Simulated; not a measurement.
# AlBO3: the cost of one run

Program: an electronic-structure code. Level of theory: DFT PBE, scalar-relativistic, plane waves, PAW. These are calculated values, not measurements.

## (1) The starting structure

The structure is trigonal, space group R-3c (No. 167). Conventional cell: a = 4.464 Å, b = 4.464 Å, c = 13.745 Å, α = 90.00°, β = 90.00°, γ = 120.00°. Al (site symmetry -3) is surrounded by 6 O at 1.92 Å. B (site symmetry 32) has 3 O at 1.38 Å as nearest neighbours. Around O (site symmetry 2) lie 1 B at 1.38 Å and 2 Al at 1.92 Å.

Structure file:

```
Al B O
1.0
     2.23190    1.28859    4.58167
    -2.23190    1.28859    4.58167
     0.00000   -2.57718    4.58167
Al B O
2 2 6
Cartesian
  0.0000 0.0000 6.8725
  0.0000 0.0000 0.0000
  0.0000 0.0000 10.3088
  0.0000 0.0000 3.4363
  0.8523 -1.2886 5.7271
  0.6898 1.3824 5.7271
  -1.5421 -0.0938 5.7271
  -0.8523 1.2886 8.0179
  -0.6898 -1.3824 8.0179
  1.5421 0.0938 8.0179
```

Source of the structure: the Crystallography Open Database.

(A quick probe on a coarse mesh, which set the mesh and smearing, is not shown.)

## (3) Relaxing cell and atoms

Input file input.yaml:

```yaml
crystal:
  lattice:
    - [2.2319012563, 1.2885887911, 4.58167]
    - [-2.2319012563, 1.2885887911, 4.58167]
    - [0.0, -2.5771775823, 4.58167]
  atoms:
    - { symbol: Al, position: [0.5, 0.5, 0.5] }
    - { symbol: Al, position: [0.0, 0.0, 0.0] }
    - { symbol: B, position: [0.75, 0.75, 0.75] }
    - { symbol: B, position: [0.25, 0.25, 0.25] }
    - { symbol: O, position: [0.44093, 0.05907, 0.75] }
    - { symbol: O, position: [0.75, 0.44093, 0.05907] }
    - { symbol: O, position: [0.05907, 0.75, 0.44093] }
    - { symbol: O, position: [0.55907, 0.94093, 0.25] }
    - { symbol: O, position: [0.25, 0.55907, 0.94093] }
    - { symbol: O, position: [0.94093, 0.25, 0.55907] }
basis:
  ecutwfc: 420
kpoints:
  mp_grid: { grid: [6, 6, 6] }
hamiltonian:
  xc: pbe
scf:
  occupations: { method: gaussian, width: 0.02 }
output:
  forces: true
  stress: true
  eigenvalues: true
relax:
  adjacent_minimum: "off"
  f_tol: 0.005
  max_steps: 80
  cell: { stress_tol: 0.05 }
```

On the command line:

```sh
$ dft run input.yaml --threads 2 --pin off --max-ram 5120MiB --backend cpu --events-out ev --progress --plain --runs-dir out
```

**Question.** How long does this run take on 2 threads of Arm Neoverse V1, shared host, and how much memory does it need?

About 23 s, with a peak of 0.4 GiB.
